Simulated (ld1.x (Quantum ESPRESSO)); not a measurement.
# Pseudopotential generation for francium: PAW, PBE

Do these settings give a usable potential? It is generated, then checked for transferability, scattering, ghosts and hardness.

The numbers are computed with ld1.x (Quantum ESPRESSO) 7.5 (PBE, scalar-relativistic, spin-unpolarised reference atom).

### 1 The design

The settings as typed:

* element: francium (Fr, Z = 87)
* type: PAW
* frozen core: [Xe] 4f14 5d10
* valence charge: 9
* reference configuration: 6s2 6p6 7s1 7p0
* partial waves: 6s (bound): rcut 2.40, rcutus 2.75 bohr; 7s (bound): rcut 2.40, rcutus 2.75 bohr; 6p (bound): rcut 3.10, rcutus 3.65 bohr; 7p (bound, empty): rcut 3.10, rcutus 3.65 bohr; 6d channel at 0.1 Ry: rc 2.80 bohr
* local potential: the d channel
* core correction: a·sin(br)/r model core inside 1.50 bohr
* augmentation charge: GAUSS, radius 2.40 bohr

The outer shells as boxes (Hund's rule for the drawing; the calculation is spin-unpolarised):

```
[Xe] core
4f [↑↓][↑↓][↑↓][↑↓][↑↓][↑↓][↑↓]
5d [↑↓][↑↓][↑↓][↑↓][↑↓]
6s [↑↓]
6p [↑↓][↑↓][↑↓]
7s [↑ ]
7p [  ][  ][  ]
```

An earlier all-electron run gives the scale for the radii.

All-electron outer shells of the reference configuration (PBE, scalar-relativistic, ld1.x):

```csv
shell,level (eV),outermost node (bohr),outermost maximum (bohr)
5d,-57.62,0.47,0.90
6s,-28.45,0.88,1.58
6p,-12.21,1.01,1.93
7s,-2.17,2.12,4.58
7p,-0.61,2.81,7.00
6d,-0.22,1.29,4.81
```

### 2 Generating the potential

Fr.in reads:

```
 &input
   title='Fr', zed=87., rel=1, dft='PBE', iswitch=3,
   config='[Rn] 6d-2 7s1 7p0',
   nld=3, rlderiv=3.95, eminld=-4.0, emaxld=5.0, deld=0.02
 /
 &inputp
   pseudotype=3, lpaw=.true., tm=.true., lloc=2,
   nlcc=.true., rcore=1.50,
   which_augfun='GAUSS', rmatch_augfun=2.40,
   file_pseudopw='Fr.UPF', file_wfcaegen='ae.wfc', file_wfcncgen='nc.wfc', file_beta='beta', file_chi='chi', file_wfcusgen='us.wfc'
 /
5
6S  1  0   2.00   0.00  2.40  2.75  0.0
7S  2  0   1.00   0.00  2.40  2.75  0.0
6P  2  1   6.00   0.00  3.10  3.65  0.0
7P  3  1   0.00   0.00  3.10  3.65  0.0
6D  3  2  -2.00   0.10  2.80  2.80  0.0
 &test
   configts(1)='6s2 6p6 7s1 7p0'
 /
```

Run with:

```console
ld1.x < Fr.in > Fr.out
```

Output in Fr.out (without the banner and most projector matrices):

```text
     Program LD1 v.7.5
     --------------------------- All-electron run ----------------------------

     Fr
     scalar relativistic calculation

     atomic number is 87.00
     dft =PBE   lsd =0 sic =0 latt =0  beta=0.20 tr2=1.0E-14
     Exchange-correlation= PBE
                           (   1   4   3   4   0   0   0)
     mesh =1287 r(mesh) = 100.39294 a.u. xmin = -7.00 dx = 0.01250
     1 Ry =  13.60569312 eV, c = 137.03599908

     n l     nl                  e(Ry)          e(Ha)          e(eV)
     1 0     1S 1( 2.00)     -7454.2557     -3727.1278   -101420.3152
     2 0     2S 1( 2.00)     -1363.6448      -681.8224    -18553.3321
     2 1     2P 1( 6.00)     -1152.1225      -576.0612    -15675.4247
     3 0     3S 1( 2.00)      -336.3703      -168.1851     -4576.5508
     3 1     3P 1( 6.00)      -276.7859      -138.3930     -3765.8646
     4 0     4S 1( 2.00)       -81.3830       -40.6915     -1107.2723
     4 1     4P 1( 6.00)       -61.8903       -30.9452      -842.0611
     3 2     3D 1(10.00)      -220.7715      -110.3858     -3003.7498
     5 0     5S 1( 2.00)       -16.3009        -8.1504      -221.7846
     5 1     5P 1( 6.00)       -10.5502        -5.2751      -143.5433
     4 2     4D 1(10.00)       -40.8189       -20.4095      -555.3701
     6 0     6S 1( 2.00)        -2.0914        -1.0457       -28.4553
     5 2     5D 1(10.00)        -4.2350        -2.1175       -57.6198
     4 3     4F 1(14.00)       -17.9464        -8.9732      -244.1736
     6 1     6P 1( 6.00)        -0.8972        -0.4486       -12.2075
     7 0     7S 1( 1.00)        -0.1594        -0.0797        -2.1693
     7 1     7P 1( 0.00)        -0.0445        -0.0223        -0.6055

     final scf error:  1.7E-15 reached in  26 iterations

     Etot =  -48517.208602 Ry,  -24258.604301 Ha, -660110.251428 eV

     Ekin =   55907.774861 Ry,   27953.887430 Ha,  760664.027947 eV
     Encl = -121919.753412 Ry,  -60959.876706 Ha,-1658802.750553 eV
     Eh   =   18350.519882 Ry,    9175.259941 Ha,  249671.542162 eV
     Exc  =    -855.749933 Ry,    -427.874967 Ha,  -11643.070984 eV

     normalization and overlap integrals

     s(1S/1S) =  1.000000  <r> =   0.0148  <r2> =    0.0003  r(max) =   0.0090
     s(2S/2S) =  1.000000  <r> =   0.0622  <r2> =    0.0046  r(max) =   0.0528
     s(2P/2P) =  1.000000  <r> =   0.0572  <r2> =    0.0040  r(max) =   0.0443
     s(3S/3S) =  1.000000  <r> =   0.1604  <r2> =    0.0295  r(max) =   0.1491
     s(3P/3P) =  1.000000  <r> =   0.1635  <r2> =    0.0310  r(max) =   0.1491
     s(4S/4S) =  1.000000  <r> =   0.3501  <r2> =    0.1382  r(max) =   0.3317
     s(4P/4P) =  1.000000  <r> =   0.3751  <r2> =    0.1597  r(max) =   0.3531
     s(3D/3D) =  1.000000  <r> =   0.1484  <r2> =    0.0258  r(max) =   0.1220
     s(5S/5S) =  1.000000  <r> =   0.7497  <r2> =    0.6284  r(max) =   0.7023
     s(5P/5P) =  1.000000  <r> =   0.8475  <r2> =    0.8070  r(max) =   0.7859
     s(4D/4D) =  1.000000  <r> =   0.3914  <r2> =    0.1764  r(max) =   0.3576
     s(6S/6S) =  1.000000  <r> =   1.7622  <r2> =    3.4830  r(max) =   1.5826
     s(5D/5D) =  1.000000  <r> =   1.0341  <r2> =    1.2213  r(max) =   0.9018
     s(4F/4F) =  1.000000  <r> =   0.3972  <r2> =    0.1863  r(max) =   0.3156
     s(6P/6P) =  1.000000  <r> =   2.2592  <r2> =    5.7989  r(max) =   1.9330
     s(7S/7S) =  1.000000  <r> =   5.5138  <r2> =   34.7146  r(max) =   4.5795
     s(7P/7P) =  1.000000  <r> =   8.5605  <r2> =   84.0923  r(max) =   7.0048

     ------------------------ End of All-electron run ------------------------

     --------------------- Generating PAW atomic setup --------------------

      Generating local pot.: lloc=2, matching radius rcloc =   2.8000

      Computing core charge for nlcc:

       r > 1.51 : true rho core
       r < 1.51 : rho core = a sin(br)/r    a=   7.28  b=   1.81

      Integrated core pseudo-charge :   7.65
      Wfc-us  6S rcutus= 2.743  Estimated cut-off energy=     7.29 Ry
      Wfc-us  7S rcutus= 2.743  Estimated cut-off energy=    14.52 Ry
      Wfc-us  6P rcutus= 3.611  Estimated cut-off energy=     6.55 Ry
      Wfc-us  7P rcutus= 3.611  Estimated cut-off energy=    12.09 Ry

     Required augmentation: GAUSS   radius:    2.400000
     Message from routine us2paw:
     GAUSS augmentation functions are ususally harder than BESSEL; use BESSEL instead unless you have discontinuity in local potential

     Estimated PAW energy = -885.424004 Ryd

     The PAW screened D coefficients
    -0.16674     0.06117     0.00000     0.00000
     0.06117    -0.02107     0.00000     0.00000
     0.00000     0.00000    -0.45219    -0.02028
     0.00000     0.00000    -0.02028    -0.06137

     The PAW descreened D coefficients (US)
    -1.08024    -0.42872     0.00000     0.00000
    -0.42872    -0.24958     0.00000     0.00000
     0.00000     0.00000     0.23608    -0.24999
     0.00000     0.00000    -0.24999    -0.25016

     ------------------- End of pseudopotential generation -------------------

     [... the all-electron block is printed once more ...]


     Computing logarithmic derivative in   3.96641
     Computing logarithmic derivative in   3.96641
     Computing the partial wave expansion
     R is outside the sphere for l=    0 j= 0.00
     R is outside the sphere for l=    0 j= 0.00
     R is outside the sphere for l=    1 j= 0.00
     R is outside the sphere for l=    1 j= 0.00
       no projector for channel:   2

     ---------------------- Testing the pseudopotential ----------------------

     Fr
     scalar relativistic calculation

     atomic number is 87.00   valence charge is  9.00
     dft = SLA  PW   PBX  PBC   lsd =0 sic =0 latt =0  beta=0.20 tr2=1.0E-14
     mesh =1287 r(mesh) = 100.39294 xmin = -7.00 dx = 0.01250

     n l     nl             e AE (Ry)        e PS (Ry)    De AE-PS (Ry)
     1 0     6S   1( 2.00)       -2.09143       -2.09141       -0.00001
     2 1     6P   1( 6.00)       -0.89723       -0.89722       -0.00001
     2 0     7S   1( 1.00)       -0.15944       -0.15944       -0.00000
     3 1     7P   1( 0.00)       -0.04450       -0.04450       -0.00000

     eps = 5.0E-17  iter =  6

     Etot =  -48517.208602 Ry,  -24258.604301 Ha, -660110.251428 eV
     Etotps =  -885.424002 Ry,    -442.712001 Ha,  -12046.807256 eV

     Ekin =      85.660350 Ry,      42.830175 Ha,    1165.468437 eV
     Encl =    -145.853000 Ry,     -72.926500 Ha,   -1984.431158 eV
     Ehrt =      30.518624 Ry,      15.259312 Ha,     415.227033 eV
     Ecxc =    -855.749976 Ry,    -427.874988 Ha,  -11643.071568 eV
     (Ecc =      -9.576435 Ry,      -4.788217 Ha,    -130.294032 eV)

     ---------------------- End of pseudopotential test ----------------------
```

Run time: 1.7 s. Hardware: 1 thread of Neoverse-V1, shared host. This counts the later configuration tests of the new file too.

Partial waves on a coarse radial grid (AE all-electron, PS pseudo):

```csv
r (bohr),7s AE,7s PS
0.182,-0.0079,-0.1262
0.365,-0.0300,-0.2399
0.548,0.1246,-0.3294
0.730,0.0892,-0.3866
0.912,-0.0378,-0.4088
1.095,-0.1494,-0.3970
1.277,-0.2066,-0.3562
1.460,-0.2112,-0.2931
1.642,-0.1770,-0.2167
1.825,-0.1180,-0.1336
2.007,-0.0468,-0.0507
2.190,0.0288,0.0292
2.372,0.1024,0.1032
2.555,0.1712,0.1714
2.738,0.2330,0.2330
2.920,0.2866,0.2866
3.102,0.3322,0.3322
3.285,0.3704,0.3704
3.468,0.4016,0.4016
3.650,0.4261,0.4261
3.832,0.4449,0.4449
4.015,0.4587,0.4587
4.198,0.4680,0.4680
4.380,0.4734,0.4734
4.562,0.4754,0.4754
4.745,0.4746,0.4746
```

### 3 Testing the new file in other configurations

Fr.test.in reads:

```
 &input
   title='Fr', zed=87., rel=1, dft='PBE', iswitch=2,
   config='[Rn] 6d-2 7s1 7p0'
 /
 &test
   file_pseudo='Fr.UPF', nconf=6,
   configts(1)='6s2 6p6 7s1 7p0',
   configts(2)='6s2 6p6 7s0 7p0',
   configts(3)='6s2 6p6 7s0.5 7p0',
   configts(4)='6s2 6p6 7s0 7p1',
   configts(5)='6s1 6p6 7s1 7p0',
   configts(6)='6s2 6p5 7s1 7p0'
 /
```

Run with:

```console
ld1.x < Fr.test.in > Fr.test.out
```

Fr.test.out, the pseudopotential blocks:

```text
     ---------------------- Testing the pseudopotential ----------------------

     Fr
     scalar relativistic calculation

     atomic number is 87.00   valence charge is  9.00
     dft =SLA  PW   PBX  PBC   lsd =0 sic =0 latt =0  beta=0.20 tr2=1.0E-14
     mesh =1287 r(mesh) = 100.39294 xmin = -7.00 dx = 0.01250

     n l     nl             e AE (Ry)        e PS (Ry)    De AE-PS (Ry)
     1 0     6S   1( 2.00)       -2.09143       -2.09141       -0.00001
     2 1     6P   1( 6.00)       -0.89723       -0.89722       -0.00001
     2 0     7S   1( 1.00)       -0.15944       -0.15944       -0.00000
     3 1     7P   1( 0.00)       -0.04450       -0.04450       -0.00000

     eps = 5.0E-17  iter =  6

     Etot =  -48517.208602 Ry,  -24258.604301 Ha, -660110.251427 eV
     Etotps =  -885.424002 Ry,    -442.712001 Ha,  -12046.807256 eV

     Ekin =      85.660350 Ry,      42.830175 Ha,    1165.468437 eV
     Encl =    -145.853000 Ry,     -72.926500 Ha,   -1984.431158 eV
     Ehrt =      30.518624 Ry,      15.259312 Ha,     415.227033 eV
     Ecxc =    -855.749976 Ry,    -427.874988 Ha,  -11643.071568 eV
     (Ecc =      -9.576435 Ry,      -4.788217 Ha,    -130.294032 eV)

     ---------------------- End of pseudopotential test ----------------------

     ---------------------- Testing the pseudopotential ----------------------

     Fr
     [...]
     n l     nl             e AE (Ry)        e PS (Ry)    De AE-PS (Ry)
     1 0     6S   1( 2.00)       -2.47981       -2.47897       -0.00084
     2 1     6P   1( 6.00)       -1.27992       -1.27941       -0.00051
     2 0     7S   1( 0.00)       -0.43689       -0.43678       -0.00011
     3 1     7P   1( 0.00)       -0.24530       -0.24543        0.00012

     eps = 1.0E-14  iter = 12

     Etot =  -48516.911994 Ry,  -24258.455997 Ha, -660106.215868 eV
     Etotps =  -885.127426 Ry,    -442.563713 Ha,  -12042.772127 eV
     dEtot_ae =       0.296608 Ry
     dEtot_ps =       0.296577 Ry,   Delta E=       0.000032 Ry

     [...]
     ---------------------- End of pseudopotential test ----------------------

     ---------------------- Testing the pseudopotential ----------------------

     Fr
     [...]
     n l     nl             e AE (Ry)        e PS (Ry)    De AE-PS (Ry)
     1 0     6S   1( 2.00)       -2.27376       -2.27344       -0.00032
     2 1     6P   1( 6.00)       -1.07753       -1.07733       -0.00019
     2 0     7S   1( 0.50)       -0.29443       -0.29439       -0.00004
     3 1     7P   1( 0.00)       -0.14746       -0.14748        0.00003

     eps = 8.3E-15  iter =  8

     Etot =  -48517.095869 Ry,  -24258.547934 Ha, -660108.717608 eV
     Etotps =  -885.311271 Ry,    -442.655635 Ha,  -12045.273465 eV
     dEtot_ae =       0.112734 Ry
     dEtot_ps =       0.112732 Ry,   Delta E=       0.000002 Ry

     [...]
     ---------------------- End of pseudopotential test ----------------------

     ---------------------- Testing the pseudopotential ----------------------

     Fr
     [...]
     n l     nl             e AE (Ry)        e PS (Ry)    De AE-PS (Ry)
     1 0     6S   1( 2.00)       -2.20047       -2.19903       -0.00145
     2 1     6P   1( 6.00)       -1.00254       -1.00165       -0.00089
     2 0     7S   1( 0.00)       -0.21564       -0.21546       -0.00018
     3 1     7P   1( 1.00)       -0.09354       -0.09354        0.00001

     eps = 8.1E-15  iter = 15

     Etot =  -48517.090508 Ry,  -24258.545254 Ha, -660108.644679 eV
     Etotps =  -885.306009 Ry,    -442.653004 Ha,  -12045.201872 eV
     dEtot_ae =       0.118094 Ry
     dEtot_ps =       0.117994 Ry,   Delta E=       0.000100 Ry

     [...]
     ---------------------- End of pseudopotential test ----------------------
```

2 tests gave no usable energy difference (6s1 6p6 7s1 7p0; 6s2 6p5 7s1 7p0); the test run stopped with "negative rho".

Excitation and ionisation energies from 6s2 6p6 7s1 7p0, with the error of the potential.

```csv
valence configuration,charge,ΔE all-electron (eV),error AE − PS (meV)
6s2 6p6 7s0 7p0,+1,4.036,+0.4
6s2 6p6 7s0.5 7p0,+0.5,1.534,0.0
6s2 6p6 7s0 7p1,0,1.607,+1.4
```

### 4 Does it scatter like the atom?

Taken from the files of the generation run. The phase is arctan(r·u′/u) with u = r·R, unwrapped, with energies in Ry. A pole is an energy at which the radial function vanishes at the test radius. The pseudo phase is shifted by a multiple of π to meet the all-electron one at the reference energy. Levels narrower than the energy grid can be missing from the poles. The last column is the largest difference on the grid between −1 and +1 Ry.

| channel | radius (bohr) | reference (Ry) | poles AE | poles PS | window around the reference with phases within 0.05 rad (Ry) | largest difference near zero (rad) |
| --- | --- | --- | --- | --- | --- | --- |
| s | 3.97 | -0.16 | -2.07, 1.30 | -2.07, 1.29 | below 2.7 | 0.001 |
| p | 3.97 | -0.04 | -0.79, 2.33 | -0.79, 2.32 | below 4.1 | 0.007 |
| d | 3.97 | 0.10 | 0.70, 4.05 | 0.70, 3.79 | below 1.7 | 0.002 |

Phases (rad) along the scan:

```csv
E (Ry),p AE,p PS,d AE,d PS
-4.00,1.438,1.438,1.444,1.444
-3.52,1.428,1.428,1.435,1.435
-3.04,1.415,1.415,1.424,1.424
-2.56,1.398,1.398,1.411,1.410
-2.08,1.371,1.371,1.392,1.392
-1.60,1.321,1.321,1.365,1.365
-1.12,1.065,1.065,1.320,1.319
-0.64,-1.688,-1.688,1.222,1.221
-0.16,-1.857,-1.857,0.773,0.772
0.32,-2.151,-2.151,-1.295,-1.295
0.80,-3.632,-3.639,-1.607,-1.610
1.28,-4.447,-4.450,-1.755,-1.764
1.76,-4.620,-4.622,-2.033,-2.092
2.24,-4.700,-4.702,-3.689,-3.952
2.72,-4.758,-4.758,-4.458,-4.508
3.20,-4.817,-4.815,-4.607,-4.635
3.68,-4.907,-4.898,-4.676,-4.700
4.16,-5.166,-5.092,-4.722,-4.750
4.64,-6.880,-6.229,-4.764,-4.806
```

### 5 Plane-wave convergence, by spherical Bessel functions

This step uses the generator's waves and projectors in a separate script. Basis: spherical Bessel functions vanishing at 20 bohr, q² up to the cutoff; potential fixed at the reference.

All-electron valence levels (Ry): 6s -2.0914, 7s -0.1594, 6p -0.8972, 7p -0.0445. The lowest levels of each channel (Ry) by cutoff; the last column sums, over occupied levels, occupation times the distance from the level at 400 Ry. A positive value at high cutoff is not a bound level.

```csv
cutoff (Ry),s #1,s #2,p #1,p #2,d #1,f #1,Σ f·Δε (mRy)
8,-2.0912,-0.1580,-0.8971,-0.0425,-0.0152,0.0777,2.8
10,-2.0912,-0.1590,-0.8972,-0.0434,-0.0152,0.0777,1.2
12,-2.0913,-0.1593,-0.8972,-0.0435,-0.0152,0.0777,0.4
15,-2.0914,-0.1594,-0.8972,-0.0435,-0.0152,0.0777,0.1
18,-2.0914,-0.1594,-0.8972,-0.0435,-0.0152,0.0777,0.0
400,-2.0914,-0.1594,-0.8972,-0.0436,-0.0152,0.0777,0.0
```

The sum stays within 10 mRy from 8 Ry and within 1 mRy from 12 Ry. The sum leaves out empty levels, which can need more. Ghost test: no level below the all-electron spectrum of its channel (s, p, d, f tested).

### 6 Outcome

| quantity | value |
| --- | --- |
| cutoffs for 10 and 1 mRy, occupied levels | 8 Ry and 12 Ry |
| bound ghosts | none found |
| largest test error (AE − PS) | +1.4 meV, for 6s2 6p6 7s0 7p1 (2 tests unsolved) |
| largest phase difference near zero energy, channels read | 0.007 rad |
| lowest eigenvalue of the overlap (Bessel basis) | 0.057 (p) |

**Reading.** The worst unpolarised test, 6s2 6p6 7s0 7p1, is off by 1.4 meV on 1.6 eV; by total energies transferability rates as very good where solved. The test run broke off, so later configurations gave nothing; the verdict rests on few tests. It counts as soft on the atom at that tolerance, with 8 Ry needed at the looser tolerance. The slowest occupied level is 7s: taken alone it needs 10 Ry to come within 1 mRy, against 8 Ry for 6s. No bound ghost shows below the valence levels. Near zero energy the phases of the channels with partial waves agree within 0.007 rad.
